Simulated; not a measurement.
# C14H10 (ant): levels of theory

Computed with an electronic-structure code (DFT custom functional, Gaussian basis def2-SVP, and further levels as typed in the inputs, unless a step's input says otherwise).

## Step 1: The starting structure

Bond lengths (14 of 26 bonds, heavy atoms first): C1–C2 1.399 Å, C2–C3 1.382 Å, C3–C4 1.402 Å, C4–C5 1.380 Å, C5–C6 1.409 Å, C6–C7 1.395 Å, C7–C8 1.415 Å, C8–C9 1.370 Å, C9–C10 1.405 Å, C6–C11 1.433 Å, C10–C11 1.396 Å, C11–C12 1.386 Å, C4–C13 1.412 Å, C12–C13 1.413 Å. Angles (14 of 42 angles, heavy atoms first): C1–C2–C3 121.9°, C2–C1–C14 117.3°, C2–C3–C4 120.8°, C3–C4–C5 122.8°, C3–C4–C13 119.0°, C5–C4–C13 118.2°, C4–C5–C6 123.0°, C5–C6–C7 121.6°, C5–C6–C11 118.3°, C7–C6–C11 120.1°, C6–C7–C8 120.1°, C7–C8–C9 120.4°, C8–C9–C10 119.7°, C9–C10–C11 122.0°.

Structure file:

```xyz
24

C     3.7202    0.2786   -0.3113
C     3.5705   -0.9178    0.3974
C     2.3270   -1.4110    0.7430
C     1.1582   -0.7236    0.3854
C    -0.1045   -1.1738    0.7146
C    -1.2818   -0.5014    0.3314
C    -2.5445   -0.9867    0.6722
C    -3.7043   -0.2594    0.3146
C    -3.5993    0.9079   -0.3947
C    -2.3294    1.3970   -0.7458
C    -1.1555    0.7302   -0.3890
C     0.1071    1.1828   -0.7383
C     1.2685    0.4858   -0.3357
C     2.5530    0.9594   -0.6776
H     4.6798    0.6401   -0.5860
H     4.4757   -1.4716    0.6919
H     2.2373   -2.3388    1.3113
H    -0.1934   -2.1100    1.2832
H    -2.6485   -1.9146    1.2497
H    -4.7020   -0.6635    0.5609
H    -4.4711    1.4762   -0.6935
H    -2.2421    2.3293   -1.2997
H     0.2034    2.1105   -1.2677
H     2.6827    1.8932   -1.2323
```

## Step 2: Relaxing the atoms: C14H10 (ant), charge +2

input.yaml

```yaml
crystal:
  periodic: [false, false, false]
  atoms:
    - { symbol: C, position_ang: [3.72017628, 0.2786151, -0.31127503] }
    - { symbol: C, position_ang: [3.57046507, -0.91779388, 0.39743241] }
    - { symbol: C, position_ang: [2.32695259, -1.41099001, 0.74304182] }
    - { symbol: C, position_ang: [1.15816782, -0.72362865, 0.38544622] }
    - { symbol: C, position_ang: [-0.10452682, -1.17375427, 0.71464034] }
    - { symbol: C, position_ang: [-1.28181677, -0.5014436, 0.33144523] }
    - { symbol: C, position_ang: [-2.54451633, -0.98669068, 0.67219953] }
    - { symbol: C, position_ang: [-3.7043465, -0.25938852, 0.31458716] }
    - { symbol: C, position_ang: [-3.59933785, 0.90789007, -0.39472755] }
    - { symbol: C, position_ang: [-2.32938513, 1.39704164, -0.74577031] }
    - { symbol: C, position_ang: [-1.15548944, 0.73024111, -0.38904123] }
    - { symbol: C, position_ang: [0.10708583, 1.18281234, -0.73833083] }
    - { symbol: C, position_ang: [1.26853208, 0.48575124, -0.33567022] }
    - { symbol: C, position_ang: [2.55302086, 0.95944715, -0.67758325] }
    - { symbol: H, position_ang: [4.67983729, 0.64005859, -0.5859865] }
    - { symbol: H, position_ang: [4.47569406, -1.47163882, 0.69186714] }
    - { symbol: H, position_ang: [2.23732742, -2.33875762, 1.31132183] }
    - { symbol: H, position_ang: [-0.19335202, -2.11002813, 1.28324391] }
    - { symbol: H, position_ang: [-2.64845457, -1.91461301, 1.24971833] }
    - { symbol: H, position_ang: [-4.7020089, -0.66351885, 0.56087528] }
    - { symbol: H, position_ang: [-4.47109852, 1.47623738, -0.69354415] }
    - { symbol: H, position_ang: [-2.24206355, 2.32932272, -1.29968383] }
    - { symbol: H, position_ang: [0.20341946, 2.11046805, -1.26766053] }
    - { symbol: H, position_ang: [2.68271978, 1.89318069, -1.23226662] }
magnetization:
  spin_polarized: true
  initial_magnetization: 2
total_charge: 2
basis:
  gaussian: { orbitals: def2-SVP }
hamiltonian:
  xc: { name: B3LYP }
relax:
  f_tol: 0.015
  max_steps: 80
output:
  orbitals: {}
```

Run with:

```bash
dft run input.yaml --threads 4 --pin off --max-ram 10240MiB --backend cpu --events-out ev --progress --plain --runs-dir out
```

**Question.** How long does this run take on 4 threads of Intel Xeon 6975P-C (Granite Rapids), shared host, and how much memory does it need?

About 95 s, with a peak of 1.7 GiB.
